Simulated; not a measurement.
# CH5BN2: energies of removing a hydrogen from a Python script

Wanted for CH5BN2: energies of removing a hydrogen. SMILES: NC1BN1.

Computed with an electronic-structure code, driven from Python. Level of theory: r2SCAN0/cc-pVTZ.

## 1. The system

Bond lengths: N1–C2 1.439 Å, C2–B3 1.530 Å, C2–N4 1.436 Å, B3–N4 1.536 Å, N1–H5 1.068 Å, N1–H6 1.121 Å, C2–H7 1.082 Å, B3–H8 1.213 Å, N4–H9 1.114 Å. Angles (14 of 15 angles, heavy atoms first): N1–C2–B3 111.3°, N1–C2–N4 108.5°, B3–C2–N4 62.3°, C2–B3–N4 55.9°, C2–N4–B3 61.9°, N1–C2–H7 121.2°, B3–C2–H7 120.4°, N4–C2–H7 118.9°, C2–N1–H5 108.0°, C2–N1–H6 105.3°, C2–B3–H8 154.5°, N4–B3–H8 149.5°, C2–N4–H9 106.7°, B3–N4–H9 105.5°.

No structure file is read: the coordinates are typed or built in the script.

## 2. Script

run_bde.py

```python
"""X-H bond energies and deprotonation of CH5BN2 without relaxation."""

import dft as az
from ase import Atoms


def total_energy(molecule, charge=0, unpaired=0):
    calc = (
        molecule.calculation()
        .basis(gaussian="cc-pVTZ")
        .functional("r2scan0")
    )
    if charge:
        calc = calc.charge(charge)
    if unpaired:
        calc = calc.spin("collinear", total=unpaired)
    return calc.run().report["free_energy_ev"]

def without(molecule, index):
    rest = az.Crystal.molecule()
    for i, site in enumerate(molecule.cartesian_sites):
        if i != index:
            rest = rest.atom(site.symbol, site.position_ang)
    return rest


def main() -> None:
    atoms = Atoms(["N", "C", "B", "N", "H", "H", "H", "H", "H"], positions=[
        [0.3676, 1.0904, -0.7269],
        [-0.3132, -0.0251, -0.1239],
        [0.6776, -1.0793, 0.3727],
        [-0.0035, -0.0427, 1.2781],
        [0.3655, 0.9452, -1.7846],
        [-0.3285, 1.9613, -0.6093],
        [-1.3055, -0.3149, -0.444],
        [1.4626, -1.9937, 0.2375],
        [-0.8341, -0.5875, 1.7832],
    ])
    system = az.Crystal.molecule_from_ase(atoms)

    whole = total_energy(system, 0)
    hydrogen = total_energy(az.Crystal.molecule().atom("H", (0, 0, 0)), 0, 1)
    print(f"E(molecule) = {whole:.5f} eV, E(H) = {hydrogen:.5f} eV")
    for index in [5, 6, 7]:
        radical = total_energy(without(system, index), 0, 1)
        print(f"H{index}: homolysis {23.060548 * (radical + hydrogen - whole):.1f} kcal/mol")
        anion = total_energy(without(system, index), -1)
        print(f"H{index}: loss of a proton {23.060548 * (anion - whole):.1f} kcal/mol")


if __name__ == "__main__":
    main()
```

## 3. The input behind the calls

The engine receives this input (first run):

```yaml
crystal:
  periodic: [false, false, false]
  atoms:
    - { symbol: "N", position_ang: [0.3676, 1.0904, -0.7269] }
    - { symbol: C, position_ang: [-0.3132, -0.0251, -0.1239] }
    - { symbol: B, position_ang: [0.6776, -1.0793, 0.3727] }
    - { symbol: "N", position_ang: [-0.0035, -0.0427, 1.2781] }
    - { symbol: H, position_ang: [0.3655, 0.9452, -1.7846] }
    - { symbol: H, position_ang: [-0.3285, 1.9613, -0.6093] }
    - { symbol: H, position_ang: [-1.3055, -0.3149, -0.444] }
    - { symbol: H, position_ang: [1.4626, -1.9937, 0.2375] }
    - { symbol: H, position_ang: [-0.8341, -0.5875, 1.7832] }
basis:
  gaussian:
    orbitals: cc-pVTZ
hamiltonian:
  xc: r2scan0
```

## 4. The run

Started as:

```console
> python run_bde.py
```

Output:

```text
E(molecule) = -4770.79048 eV, E(H) = -13.60218 eV
H5: homolysis 91.5 kcal/mol
H5: loss of a proton 401.1 kcal/mol
H6: homolysis 99.8 kcal/mol
H6: loss of a proton 416.3 kcal/mol
H7: homolysis 107.4 kcal/mol
H7: loss of a proton 405.5 kcal/mol
```

Wall time 74 s (1 thread of Arm Neoverse V2, shared host); peak memory 0.48 GiB.

## 5. What changed from run to run

The engine's inputs for some of the other runs:

Run 4, against run 1:

```diff
@@ -9 +8,0 @@
-    - { symbol: H, position_ang: [-0.3285, 1.9613, -0.6093] }
@@ -17,0 +17 @@
+total_charge: -1.0
```

Run 5, against run 1:

```diff
@@ -10 +9,0 @@
-    - { symbol: H, position_ang: [-1.3055, -0.3149, -0.444] }
@@ -17,0 +17,3 @@
+magnetization:
+  spin_polarized: true
+  initial_magnetization: 1.0
```

Run 8, against run 1:

```diff
@@ -11 +10,0 @@
-    - { symbol: H, position_ang: [1.4626, -1.9937, 0.2375] }
@@ -17,0 +17 @@
+total_charge: -1.0
```

## 6. What the script built

Run 8 starts from these 8 atoms:

```xyz
8

N     0.368    1.090   -0.727
C    -0.313   -0.025   -0.124
B     0.678   -1.079    0.373
N    -0.004   -0.043    1.278
H     0.365    0.945   -1.785
H    -0.329    1.961   -0.609
H    -1.306   -0.315   -0.444
H    -0.834   -0.588    1.783
```

Lines on the test bed's own set-up are left out of the output.

## 7. What each run gave

The 8 runs, in the order started:

```
run             system  unpaired or total moment  energy (eV)  <S²>  SCF cycles  CPU time (s)
  1             CH5BN2                   not set   -4770.7905  0.00          18           7.2
  2                  H                         1     -13.6022  0.75           9          0.26
  3             CH4BN2                         1   -4753.2193  0.77          22            14
  4  CH4BN2, charge -1                   not set   -4753.3986  0.00          20           7.5
  5             CH4BN2                         1   -4752.8590  0.76          22            15
  6  CH4BN2, charge -1                   not set   -4752.7391  0.00          16           6.6
  7             CH4BN2                         1   -4752.5311  0.76          22            15
  8  CH4BN2, charge -1                   not set   -4753.2080  0.00          18           7.7
```

Totals carry meaning only in balanced differences at one level of theory.

## 8. Results

| quantity | value |
| --- | --- |
| weakest bond to hydrogen among those tried (homolysis) | H5 (counted from 0), 91.5 kcal/mol |
| easiest loss of a proton among those tried | H5, 401.1 kcal/mol |
| runs compared | 8 |

**Reading.** The fragments aren't relaxed and zero-point energy is left out, so these aren't bond dissociation enthalpies. Losing a bare proton in the gas phase costs far more than homolysis, as charges must be parted. All 8 runs converged (9 to 22 cycles). Notes:
- The geometry is a force-field or estimated start, not a minimum of this method, and the basis set is short of its limit. All parts are taken at fixed geometry, without zero-point energy.
- Anions want diffuse functions, which this basis lacks.
